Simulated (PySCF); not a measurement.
# UCISD/STO-3G run of GeH2Cl (SMILES [Cl][GeH2])

Aim: the vertical ionisation energy of GeH2Cl at UCISD/STO-3G, from 2 runs. Input form: a Python script.

The calculation is run with PySCF 2.14.0.

4 further runs of the same task are left out: 4 set aside as unsound or not needed.

### 1 The molecule

The species is GeH2Cl (4 atoms), meant as a doublet with charge 0. SMILES: `[Cl][GeH2]`. The coordinates come from a PBE0-D4/def2-TZVP relaxation.

Bond lengths: Cl1–Ge2 2.156 Å, Ge2–H3 1.546 Å, Ge2–H4 1.546 Å. Angles: Cl1–Ge2–H3 106.8°, Cl1–Ge2–H4 106.8°, H3–Ge2–H4 112.3°.

### 2 The energy at UCISD/STO-3G

File calc.py:

```python
from pyscf import gto, scf, ci

mol = gto.Mole()
mol.atom = '''
Cl    -2.953453     0.576744     1.877443
Ge     0.201634    -0.852455    -0.267585
H      0.137383     0.490573    -2.861423
H      2.614247    -0.214862     1.251566
'''
mol.max_memory = 1860
mol.basis = 'sto-3g'
mol.verbose = 3
mol.spin = 1
mol.charge = 0
mol.unit = 'bohr'
mol.build()

calc0 = scf.UHF(mol)
calc0.conv_tol = 1e-10
calc0.kernel()
if not calc0.converged:
    calc0 = calc0.newton().run(calc0.mo_coeff, calc0.mo_occ)

cisd = ci.CISD(calc0, frozen=14)
cisd.kernel()
e_tot = cisd.e_tot
print(f'total energy: {e_tot:.8f} hartree')
```

Run with:

```sh
$ OMP_NUM_THREADS=1 python calc.py
```

The log of the run:

```text
converged SCF energy = -2507.50633639436  <S^2> = 0.75158583  2S+1 = 2.0015852
E(UCISD) = -2507.554024574642  E_corr = -0.04768818028606477
total energy: -2507.55402457 hartree
```

It took 0.64 s on 1 thread of Arm Neoverse V2, shared host; peak memory 0.1 GiB.

### 3 The singlet cation

File input.py:

```python
from pyscf import gto, scf, ci

mol = gto.Mole()
mol.atom = 'Cl -1.562900 0.305200 0.993500; Ge 0.106700 -0.451100 -0.141600; H 0.072700 0.259600 -1.514200; H 1.383400 -0.113700 0.662300'
mol.spin = 0
mol.max_memory = 1860
mol.basis = 'sto-3g'
mol.verbose = 3
mol.charge = 1
mol.build()

myscf = scf.RHF(mol)
myscf.conv_tol = 1e-10
myscf.kernel()
if not myscf.converged:
    myscf = myscf.newton().run(myscf.mo_coeff, myscf.mo_occ)

cisd = ci.CISD(myscf, frozen=14)
cisd.kernel()
e_tot = cisd.e_tot
print('Final energy', e_tot)
```

Run with:

```sh
$ OMP_NUM_THREADS=1 python input.py
```

The log of the run:

```text
converged SCF energy = -2507.24659334954
E(RCISD) = -2507.314334555998  E_corr = -0.06774120646159787
Final energy -2507.3143345559984
```

Wall time 0.64 s (1 thread of Arm Neoverse V2, shared host); peak memory 0.1 GiB.

### 4 Summary of results

At UCISD/STO-3G, 14 core orbitals frozen:

| quantity | value |
| --- | --- |
| doublet GeH2Cl: total energy | -2507.55402 Eh |
| doublet GeH2Cl: dipole moment (Hartree–Fock density) | 3.22 D |
| doublet GeH2Cl: HOMO energy (Hartree–Fock orbitals) (highest over α and β) | -7.45 eV |
| doublet GeH2Cl: LUMO energy (Hartree–Fock orbitals) (lowest over α and β) | 3.96 eV |
| doublet GeH2Cl: correlation energy (14 core orbitals frozen) | -47.7 mEh |
| doublet GeH2Cl: ⟨S²⟩ of the reference determinant | 0.752 |
| singlet cation: total energy | -2507.31433 Eh |
| singlet cation: HOMO energy (Hartree–Fock orbitals) | -17.16 eV |
| singlet cation: LUMO energy (Hartree–Fock orbitals) | -6.50 eV |
| singlet cation: HOMO–LUMO gap (Hartree–Fock orbitals) | 10.66 eV |
| singlet cation: correlation energy (14 core orbitals frozen) | -67.7 mEh |
| vertical ionisation energy (to the singlet cation) | 6.522 eV |

The vertical ionisation energy comes to 6.52 eV (629 kJ/mol). Only the singlet of the ionised species was computed; a triplet could lie lower. In a minimal basis such a difference can be off by several eV, whatever the method. Mulliken charges (doublet GeH2Cl) of the mean-field density run from -0.39 on Cl1 to +0.59 on Ge2; they depend strongly on the basis. Mulliken charges (singlet cation) of the mean-field density run from -0.12 on Cl1 to +1.03 on Ge2.
